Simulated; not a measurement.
This script for a rigid scan of one bond length of CH₆GeOS, SMILES C[S][GeH2][OH] with the program's Python interface holds a mistake.

The script, `scan.py`:
```python
'''Stretching a bond of CH6GeOS, the rest held rigid.'''

import dft as az
from ase import Atoms
import numpy as np

atoms = Atoms(['C', 'S', 'Ge', 'O', 'H', 'H', 'H', 'H', 'H', 'H'], positions=[
    (-1.1729, 1.0765, -0.5534),
    (-1.5719, -0.5877, -0.0419),
    (0.4809, -0.9456, 0.6439),
    (1.7104, -0.8458, -0.7357),
    (-0.4409, 1.1201, -1.374),
    (-0.883, 1.7419, 0.3006),
    (-2.1232, 1.572, -0.9697),
    (0.6415, -2.3377, 1.2938),
    (0.9061, 0.1413, 1.7507),
    (2.536, -0.9862, -0.3113),
])
ch6geos = az.Crystal.molecule_from_ase(atoms)

symbols = [site.symbol for site in ch6geos.cartesian_sites]
start = np.array([site.position_ang for site in ch6geos.cartesian_sites])
axis = (start[8] - start[2]) / np.linalg.norm(start[8] - start[2])
moving = [8]
lengths, energies = [1.415, 1.48, 1.544, 1.608, 1.673, 1.737, 1.801, 1.898], []
for length in lengths:
    xyz = start.copy()
    xyz[moving] += (length - np.linalg.norm(start[8] - start[2])) * axis
    point = az.Crystal.molecule()
    for symbol, place in zip(symbols, xyz):
        point = point.atom(symbol, place.tolist())
    job = (
        point.calculation()
        .basis(gaussian='def2-SVP')  # atom-centred Gaussian functions
        .functional('r2SCAN')
        .kpoints(2, 2, 2)
    )
    data = job.run().report
    energies.append(data['free_energy_ev'])
    print(f'r = {length:6.3f} A  E = {energies[-1]:.5f} eV  <S^2> = {abs(data["mean_field"]["state"]["spin_squared"]):.3f}')

# quartic fit about the minimum
fit = np.polynomial.Polynomial.fit(lengths, np.array(energies) - min(energies), 4).convert()
roots = [r.real for r in fit.deriv().roots() if abs(r.imag) < 1e-9 and fit.deriv(2)(r.real) > 0]
r_e = min(roots, key=lambda r: abs(r - lengths[int(np.argmin(energies))]))
print(f'minimum of the fit at {r_e:.4f} A, force constant {fit.deriv(2)(r_e):.2f} eV/A^2')
```

```console
$ python scan.py
Traceback (most recent call last):
  File "scan.py", line 38, in <module>
    data = job.run().report
           ~~~~~~~^^
  ...
dft.RefusalError: invalid value for `basis.gaussian`: such a run doesn't read kpoints; remove what it names
```
(Library frames cut from the traceback.)

What is wrong, and how is it mended?

The fault: a molecule in a Gaussian basis takes no k-points. Mended:

```diff
--- before
+++ after
@@ -35,3 +35,2 @@
         .functional('r2SCAN')
-        .kpoints(2, 2, 2)
     )
```

After the fix:

```console
$ python scan.py
r =  1.415 A  E = -70520.53930 eV  <S^2> = 0.000
r =  1.480 A  E = -70520.66859 eV  <S^2> = 0.000
r =  1.544 A  E = -70520.70635 eV  <S^2> = 0.000
r =  1.608 A  E = -70520.67714 eV  <S^2> = 0.000
r =  1.673 A  E = -70520.59635 eV  <S^2> = 0.000
r =  1.737 A  E = -70520.47983 eV  <S^2> = 0.000
r =  1.801 A  E = -70520.33695 eV  <S^2> = 0.000
r =  1.898 A  E = -70520.08743 eV  <S^2> = 0.000
minimum of the fit at 1.5453 A, force constant 16.31 eV/A^2
```

Caveats:
- Total energies depend on the basis set; only differences at equal settings carry meaning.
- The rest of the molecule is held rigid at a force-field or estimated start geometry, and the basis set is modest; single-reference methods fail as a bond breaks.
- The orbitals are restricted, so S² is zero by construction.
- Finished in 61 s on 1 thread of Arm Neoverse V1, on a shared host, peak memory 0.23 GiB.
